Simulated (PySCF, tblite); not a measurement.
# C₂H₉ClOSi₂: protonation, part 2 of 3

tblite 0.8.0 and PySCF 2.14.0. Atoms count from 0. The steps go on from the part before.

## (7) Relaxing the molecule with GFN2-xTB

This step treats C2H10ClOSi2+, `CC[Si@@H](Cl)[OH+][SiH3]`.

Job settings and geometry (Å):

```
{"job": {"kind": "relax", "xc": "GFN2-xTB", "basis": "xTB"}, "charge": 1, "multiplicity": 1}
C     -2.494100    -0.546800    -0.618700
C     -1.086600    -0.141100    -0.980300
Si    -0.089600     0.519600     0.486700
Cl    -0.055600    -0.922900     1.935100
O      1.434500     0.890600     0.057300
Si     2.964600     0.305500    -0.197600
H     -3.090100     0.328000    -0.260500
H     -3.028500    -0.937400    -1.483600
H     -2.523900    -1.314200     0.174800
H     -0.524000    -1.019000    -1.343100
H     -1.056300     0.611000    -1.760700
H     -0.729900     1.730100     1.087900
H      3.878700     1.472300    -0.344400
H      3.411600    -0.511600     0.974400
H      3.005300    -0.522800    -1.418400
H      1.420500     1.886200     0.060800
```

What it wrote:

```text
step      E/eV     max force
  0    -574.68969    4.778
  1    -575.19448    2.182
  2    -575.37481    0.672
  3    -575.42616    0.670
  4    -575.46035    0.474
  5    -575.47917    0.344
  6    -575.48938    0.299
  7    -575.49798    0.197
  8    -575.50476    0.230
  9    -575.51266    0.235
 10    -575.52087    0.252
 11    -575.52661    0.225
 12    -575.53020    0.128
 13    -575.53339    0.118
 14    -575.53648    0.152
 15    -575.53918    0.194
 16    -575.54151    0.164
 17    -575.54395    0.121
 18    -575.54696    0.115
 19    -575.55008    0.126
 20    -575.55243    0.115
 21    -575.55391    0.095
 22    -575.55516    0.099
 23    -575.55668    0.090
 24    -575.55843    0.099
 25    -575.55999    0.093
 26    -575.56112    0.076
 27    -575.56199    0.076
 28    -575.56284    0.077
 29    -575.56371    0.062
 30    -575.56442    0.058
 31    -575.56493    0.052
 32    -575.56536    0.051
 33    -575.56582    0.059
 34    -575.56632    0.052
 35    -575.56680    0.055
 36    -575.56720    0.052
 37    -575.56753    0.042
 38    -575.56782    0.050
 39    -575.56814    0.053
 40    -575.56850    0.047
 41    -575.56885    0.048
 42    -575.56910    0.029
 43    -575.56927    0.037
 44    -575.56942    0.033
 45    -575.56963    0.042
 46    -575.56990    0.043
 47    -575.57010    0.026
 48    -575.57020    0.018
 49    -575.57025    0.017
 50    -575.57029    0.018
 51    -575.57034    0.018
 52    -575.57039    0.022
 53    -575.57044    0.027
 54    -575.57050    0.023
 55    -575.57056    0.023
 56    -575.57060    0.013
 57    -575.57063    0.010
 58    -575.57064    0.013
 59    -575.57067    0.013
 60    -575.57070    0.018
 61    -575.57075    0.017
 62    -575.57077    0.013
 63    -575.57079    0.010
 64    -575.57080    0.008
 65    -575.56257    0.365
 66    -575.56735    0.253
 67    -575.57189    0.095
 68    -575.57203    0.069
 69    -575.57224    0.021
 70    -575.57227    0.019
 71    -575.57229    0.015
 72    -575.57231    0.010
 73    -575.57232    0.009
```

Hardware: 1 thread of AMD EPYC, shared host.

The steps of the relaxation: (not every step is listed)

```
step  energy from step 0 (eV)  largest force (eV/Å)
   0                   0.0000                4.7780
   1                  -0.5048                2.1824
   2                  -0.6851                0.6717
   3                  -0.7365                0.6697
   4                  -0.7707                0.4738
   5                  -0.7895                0.3444
   6                  -0.7997                0.2993
   7                  -0.8083                0.1968
   8                  -0.8151                0.2298
  14                  -0.8468                0.1523
  20                  -0.8627                0.1154
  26                  -0.8714                0.0762
  32                  -0.8757                0.0509
  38                  -0.8781                0.0497
  44                  -0.8797                0.0331
  50                  -0.8806                0.0180
  56                  -0.8809                0.0133
  62                  -0.8811                0.0135
  68                  -0.8823                0.0685
  69                  -0.8825                0.0206
  70                  -0.8826                0.0191
  71                  -0.8826                0.0153
  72                  -0.8826                0.0102
  73                  -0.8826                0.0091
```

Close pairs (by a distance rule), those that changed most:

```
   bond  before (Å)  after (Å)  change (Å)
 Si2–O4       1.626      1.861      +0.235
 O4–Si5       1.658      1.775      +0.117
Si2–Cl3       2.044      1.971      -0.074
Si5–H13       1.497      1.451      -0.046
Si2–H11       1.496      1.454      -0.041
Si5–H12       1.489      1.455      -0.034
 O4–H15       0.996      0.964      -0.032
  C0–H6       1.117      1.086      -0.032
```

The end geometry stands in the next job.

## (8) Infrared spectrum with GFN2-xTB

Job settings and geometry (Å):

```
{"job": {"kind": "ir", "xc": "GFN2-xTB", "basis": "xTB"}, "charge": 1, "multiplicity": 1}
C     -2.508216    -0.553866    -0.672883
C     -1.051037    -0.131831    -0.903348
Si    -0.199232     0.460969     0.681007
Cl     0.249225    -0.941387     1.990695
O      1.454204     1.055849     0.067659
Si     3.009552     0.236891    -0.176497
H     -3.102677     0.280474    -0.313316
H     -2.944667    -0.904581    -1.603557
H     -2.573189    -1.356915     0.055261
H     -0.510782    -0.988313    -1.320584
H     -1.039088     0.643095    -1.674048
H     -0.614678     1.739692     1.235163
H      3.808342     1.387472    -0.570831
H      3.263710    -0.316754     1.139922
H      2.687212    -0.714750    -1.227741
H      1.424649     1.969676    -0.237604
```

What it wrote:

```text
mode    cm-1     km/mol
  1     -41.4      0.71
  2      21.9      4.29
  3      47.5      0.47
  4     101.8      2.29
  5     116.3      5.86
  6     154.6      1.25
  7     192.1      3.56
  8     244.0      2.56
  9     283.7     25.45
 10     309.1     87.00
 11     348.9    122.22
 12     471.0    330.99
 13     553.2     36.10
 14     559.0     31.69
 15     589.8    116.95
 16     602.5     85.66
 17     715.5     82.87
 18     722.4     30.98
 19     729.0     31.79
 20     735.4    203.65
 21     745.1    322.01
 22     804.2     81.64
 23     978.0     17.87
 24    1020.7      4.90
 25    1047.9    192.32
 26    1058.7     13.98
 27    1212.6      3.16
 28    1264.7     12.43
 29    1423.0      7.62
 30    1436.3      6.72
 31    1495.6      6.08
 32    1498.0     12.62
 33    2312.3    110.01
 34    2350.9     97.30
 35    2364.9    187.33
 36    2396.0    161.93
 37    2937.1     16.91
 38    2964.9      9.14
 39    3057.8     17.95
 40    3059.9     12.80
 41    3065.2      9.03
 42    3456.4     83.17
ZPE 296.010  H(298)-E 328.643  G(298)-E 199.576 kJ/mol  S 432.89 J/(mol K)
```

Which atoms move in the most intense modes:

| cm⁻¹ | km/mol | atoms |
| --- | --- | --- |
| 349 | 122.2 | Si2 50 %, O4 13 %, C0 12 % |
| 471 | 331.0 | O4 49 %, Si5 35 % |
| 590 | 117.0 | H11 87 % |
| 735 | 203.7 | H13 42 %, H14 25 % |
| 745 | 322.0 | Si2 24 %, C1 19 %, H10 15 %, H14 12 % |
| 1048 | 192.3 | H15 90 % |
| 2365 | 187.3 | H14 84 %, H12 12 % |
| 2396 | 161.9 | H13 95 % |

## (9) Optimising the geometry at PBE0-D3(BJ)/def2-SVP

This step treats C2H10ClOSi2+, `CC[Si@@H](Cl)[OH+][SiH3]`.

Settings changed since step 8:

```diff
@@ -1,2 +1,2 @@
-{"job": {"kind": "ir", "xc": "GFN2-xTB", "basis": "xTB"}, "charge": 1, "multiplicity": 1}
+{"job": {"xc": "PBE0", "basis": "def2-SVP", "d3": "d3bj", "grid": 1, "kind": "geom"}, "charge": 1, "multiplicity": 1}
 C     -2.508216    -0.553866    -0.672883
```

What it wrote:

```text
step   0  E = -1195.46972226  max force = 0.044982
step   1  E = -1195.47246537  max force = 0.033883
step   2  E = -1195.47221300  max force = 0.030955
step   3  E = -1195.47663888  max force = 0.013117
step   4  E = -1195.47745748  max force = 0.004974
step   5  E = -1195.47768394  max force = 0.002770
step   6  E = -1195.47795338  max force = 0.002903
step   7  E = -1195.47810161  max force = 0.000952
step   8  E = -1195.47815246  max force = 0.000632
step   9  E = -1195.47818175  max force = 0.001113
step  10  E = -1195.47816111  max force = 0.001013
step  11  E = -1195.47822833  max force = 0.000847
step  12  E = -1195.47822076  max force = 0.000644
step  13  E = -1195.47821765  max force = 0.000418
step  14  E = -1195.47821892  max force = 0.000170
step  15  E = -1195.47821705  max force = 0.000157
step  16  E = -1195.47821676  max force = 0.000179
step  17  E = -1195.47821681  max force = 0.000179
optimisation converged
```

Wall time 4.9 min (1 thread of AMD EPYC, shared host); peak memory 0.67 GiB.

Step by step: (the energy doesn't fall at every step)

```
step  energy from step 0 (eV)  largest force component (eV/Å)
   0                   0.0000                          2.3131
   1                  -0.0746                          1.7423
   2                  -0.0678                          1.5918
   3                  -0.1882                          0.6745
   4                  -0.2105                          0.2558
   5                  -0.2166                          0.1424
   6                  -0.2240                          0.1493
   7                  -0.2280                          0.0490
   8                  -0.2294                          0.0325
   9                  -0.2302                          0.0572
  10                  -0.2296                          0.0521
  11                  -0.2315                          0.0436
  12                  -0.2313                          0.0331
  13                  -0.2312                          0.0215
  14                  -0.2312                          0.0087
  15                  -0.2312                          0.0081
  16                  -0.2311                          0.0092
  17                  -0.2311                          0.0092
```

Distances of close pairs at the start and the end, largest changes first:

```csv
bond,before (Å),after (Å),change (Å)
Si2–Cl3,1.971,2.034,+0.063
C1–Si2,1.894,1.841,-0.053
O4–Si5,1.775,1.815,+0.040
Si2–O4,1.861,1.825,-0.036
Si5–H13,1.451,1.478,+0.027
Si5–H12,1.455,1.479,+0.024
Si2–H11,1.454,1.478,+0.024
Si5–H14,1.454,1.477,+0.023
```

The next job starts from the end point, and lists it.

```
                         at the end point                value
  point group (found at 0.08 Å tolerance)                   C1
rotational constants (GHz, main isotopes)  2.435, 1.117, 0.898
```

## (10) Harmonic vibrations (C₂H₁₀ClOSi₂+): PBE0-D3(BJ)/def2-SVP

Job settings and geometry (Å):

```
{"job": {"xc": "PBE0", "basis": "def2-SVP", "d3": "d3bj", "grid": 2, "kind": "hessian"}, "charge": 1, "multiplicity": 1}
C     -2.422471    -0.767436    -0.586274
C     -1.073340    -0.130142    -0.939655
Si    -0.234167     0.593351     0.530096
Cl     0.359184    -0.784794     1.902809
O      1.384555     1.226847    -0.025195
Si     2.936577     0.301073    -0.193742
H     -3.124010    -0.037805    -0.154285
H     -2.893560    -1.177466    -1.490338
H     -2.305327    -1.594177     0.129776
H     -0.393194    -0.872570    -1.392273
H     -1.195984     0.678975    -1.681976
H     -0.793239     1.808703     1.158500
H      3.663864     1.138282    -1.172356
H      3.528872     0.271085     1.159859
H      2.456627    -0.999001    -0.705172
H      1.462872     2.195532    -0.068554
```

What it wrote:

```text
coarse grid: 14336 points
cycle   1  E = -1195.2602474098  dE =  5.073e-01  |g| = 5.595e-01  |ddm| = 3.680e+00
cycle   2  E = -1195.2415956885  dE =  1.865e-02  |g| = 6.531e-01  |ddm| = 1.187e+00
cycle   3  E = -1195.3352562160  dE = -9.366e-02  |g| = 6.999e-02  |ddm| = 6.140e-01
cycle   4  E = -1195.3361441667  dE = -8.880e-04  |g| = 3.101e-02  |ddm| = 9.612e-02
cycle   5  E = -1195.3363736869  dE = -2.295e-04  |g| = 4.910e-03  |ddm| = 3.478e-02
cycle   6  E = -1195.3363796962  dE = -6.009e-06  |g| = 9.526e-04  |ddm| = 6.356e-03
final grid: 122944 points
cycle   7  E = -1195.4781604395  dE = -1.939e-05  |g| = 8.211e-03  |ddm| = 2.301e-02
cycle   8  E = -1195.4781475347  dE =  1.290e-05  |g| = 1.134e-02  |ddm| = 1.566e-02
cycle   9  E = -1195.4781759472  dE = -2.841e-05  |g| = 8.583e-04  |ddm| = 9.071e-03
cycle  10  E = -1195.4781761036  dE = -1.564e-07  |g| = 1.532e-04  |ddm| = 8.059e-04
cycle  11  E = -1195.4781761089  dE = -5.241e-09  |g| = 4.221e-05  |ddm| = 1.870e-04
cycle  12  E = -1195.4781761093  dE = -4.288e-10  |g| = 1.081e-05  |ddm| = 5.821e-05
cycle  13  E = -1195.4781761093  dE = -3.229e-11  |g| = 2.730e-06  |ddm| = 1.489e-05
converged SCF energy = -1195.4781761093

mode    cm-1
  1      31.1
  2      58.7
  3     103.4
  4     118.8
  5     141.5
  6     175.0
  7     231.6
  8     269.7
  9     288.0
 10     358.0
 11     501.6
 12     569.1
 13     629.4
 14     671.4
 15     674.9
 16     701.6
 17     741.2
 18     813.6
 19     827.2
 20     920.0
 21     932.1
 22     940.1
 23     978.7
 24     987.9
 25    1042.0
 26    1164.6
 27    1239.4
 28    1259.0
 29    1399.1
 30    1408.2
 31    1472.4
 32    1478.3
 33    2304.9
 34    2323.8
 35    2340.9
 36    2348.0
 37    3057.6
 38    3069.9
 39    3118.4
 40    3166.5
 41    3177.1
 42    3778.4
ZPE 309.911  H(298)-E 339.816  G(298)-E 216.459 kJ/mol  S 413.74 J/(mol K)
```

Wall time 12 min (1 thread of AMD EPYC, shared host); peak memory 2.1 GiB.

Zero-point energy 309.91 kJ/mol (xTB gave 296.01).

## (11) Single point (C2H10ClOSi2+): B3LYP-D3(BJ)/def2-TZVP

Geometry: PBE0-D3(BJ)/def2-SVP.

Settings changed since step 10:

```diff
@@ -1,2 +1,2 @@
-{"job": {"xc": "PBE0", "basis": "def2-SVP", "d3": "d3bj", "grid": 2, "kind": "hessian"}, "charge": 1, "multiplicity": 1}
+{"job": {"kind": "sp", "xc": "B3LYP", "basis": "def2-TZVP", "d3": "d3bj", "grid": 2}, "charge": 1, "multiplicity": 1}
 C     -2.422471    -0.767436    -0.586274
```

What it wrote:

```text
coarse grid: 14336 points
cycle   1  E = -1196.5866809390  dE =  5.209e-01  |g| = 7.193e-01  |ddm| = 2.814e+00
cycle   2  E = -1196.5087034933  dE =  7.798e-02  |g| = 9.702e-01  |ddm| = 1.043e+00
cycle   3  E = -1196.6875816093  dE = -1.789e-01  |g| = 1.047e-01  |ddm| = 5.730e-01
cycle   4  E = -1196.6893274213  dE = -1.746e-03  |g| = 5.132e-02  |ddm| = 1.008e-01
cycle   5  E = -1196.6898725756  dE = -5.452e-04  |g| = 8.867e-03  |ddm| = 3.680e-02
cycle   6  E = -1196.6898888207  dE = -1.625e-05  |g| = 2.001e-03  |ddm| = 7.336e-03
cycle   7  E = -1196.6898896447  dE = -8.240e-07  |g| = 3.782e-04  |ddm| = 1.655e-03
final grid: 122944 points
cycle   8  E = -1196.6777445569  dE = -4.424e-05  |g| = 5.016e-03  |ddm| = 3.610e-02
cycle   9  E = -1196.6777404411  dE =  4.116e-06  |g| = 6.237e-03  |ddm| = 7.538e-03
cycle  10  E = -1196.6777501650  dE = -9.724e-06  |g| = 4.859e-04  |ddm| = 4.527e-03
cycle  11  E = -1196.6777502204  dE = -5.538e-08  |g| = 1.629e-04  |ddm| = 4.344e-04
cycle  12  E = -1196.6777502259  dE = -5.544e-09  |g| = 5.382e-05  |ddm| = 1.162e-04
converged SCF energy = -1196.6777502259
```

Wall time 31 s (1 thread of AMD EPYC, shared host); peak memory 0.79 GiB.

## (12) Single point (C2H9ClOSi2): B3LYP-D3(BJ)/def2-TZVP in water

Geometry: PBE0-D3(BJ)/def2-SVP.

Job settings and geometry (Å):

```
{"job": {"kind": "sp", "xc": "B3LYP", "basis": "def2-TZVP", "d3": "d3bj", "grid": 2, "solvent": "water"}, "charge": 0, "multiplicity": 1}
C     -2.510342    -0.540654    -0.613453
C     -1.075866    -0.149761    -0.957260
Si    -0.107069     0.527207     0.483473
Cl    -0.053084    -0.937475     1.955750
O      1.437691     0.894395     0.045985
Si     2.975639     0.307232    -0.188790
H     -3.090523     0.322199    -0.249474
H     -3.039970    -0.946374    -1.488598
H     -2.532927    -1.307387     0.176053
H     -0.514669    -1.016316    -1.348401
H     -1.049397     0.614947    -1.753869
H     -0.721445     1.736813     1.088005
H      3.889879     1.469908    -0.361016
H      3.404205    -0.509714     0.983314
H      3.012800    -0.539704    -1.418897
```

What it wrote:

```text
final grid: 117576 points
cycle   1  E = -1196.3787417825  dE = -2.968e-04  |g| = 1.370e-02  |ddm| = 8.380e-02
cycle   2  E = -1196.3787356159  dE =  6.167e-06  |g| = 1.584e-02  |ddm| = 2.787e-02
cycle   3  E = -1196.3787936215  dE = -5.801e-05  |g| = 1.981e-03  |ddm| = 1.225e-02
cycle   4  E = -1196.3787942105  dE = -5.890e-07  |g| = 1.012e-03  |ddm| = 1.681e-03
cycle   5  E = -1196.3787943852  dE = -1.747e-07  |g| = 2.814e-04  |ddm| = 7.544e-04
cycle   6  E = -1196.3787943998  dE = -1.455e-08  |g| = 8.367e-05  |ddm| = 2.818e-04
cycle   7  E = -1196.3787944014  dE = -1.609e-09  |g| = 1.892e-05  |ddm| = 7.492e-05
converged SCF energy = -1196.3787944014
```

Wall time 30 s (1 thread of AMD EPYC, shared host); peak memory 0.91 GiB.

## (13) Single point (C2H10ClOSi2+): B3LYP-D3(BJ)/def2-TZVP in water

Geometry: PBE0-D3(BJ)/def2-SVP.

Job settings and geometry (Å):

```
{"job": {"kind": "sp", "xc": "B3LYP", "basis": "def2-TZVP", "d3": "d3bj", "grid": 2, "solvent": "water"}, "charge": 1, "multiplicity": 1}
C     -2.422471    -0.767436    -0.586274
C     -1.073340    -0.130142    -0.939655
Si    -0.234167     0.593351     0.530096
Cl     0.359184    -0.784794     1.902809
O      1.384555     1.226847    -0.025195
Si     2.936577     0.301073    -0.193742
H     -3.124010    -0.037805    -0.154285
H     -2.893560    -1.177466    -1.490338
H     -2.305327    -1.594177     0.129776
H     -0.393194    -0.872570    -1.392273
H     -1.195984     0.678975    -1.681976
H     -0.793239     1.808703     1.158500
H      3.663864     1.138282    -1.172356
H      3.528872     0.271085     1.159859
H      2.456627    -0.999001    -0.705172
H      1.462872     2.195532    -0.068554
```

What it wrote:

```text
final grid: 122944 points
cycle   1  E = -1196.7648579446  dE = -2.093e-03  |g| = 3.884e-02  |ddm| = 2.365e-01
cycle   2  E = -1196.7646800335  dE =  1.779e-04  |g| = 5.146e-02  |ddm| = 7.608e-02
cycle   3  E = -1196.7652914683  dE = -6.114e-04  |g| = 7.108e-03  |ddm| = 3.756e-02
cycle   4  E = -1196.7652986498  dE = -7.182e-06  |g| = 2.893e-03  |ddm| = 4.573e-03
cycle   5  E = -1196.7653001157  dE = -1.466e-06  |g| = 3.816e-04  |ddm| = 1.716e-03
cycle   6  E = -1196.7653001419  dE = -2.625e-08  |g| = 1.524e-04  |ddm| = 4.751e-04
cycle   7  E = -1196.7653001474  dE = -5.485e-09  |g| = 3.697e-05  |ddm| = 1.296e-04
converged SCF energy = -1196.7653001474
```

Run time: 31 s. Hardware: 1 thread of AMD EPYC, shared host; peak memory 0.94 GiB.

(Continued in part 3 of 3.)
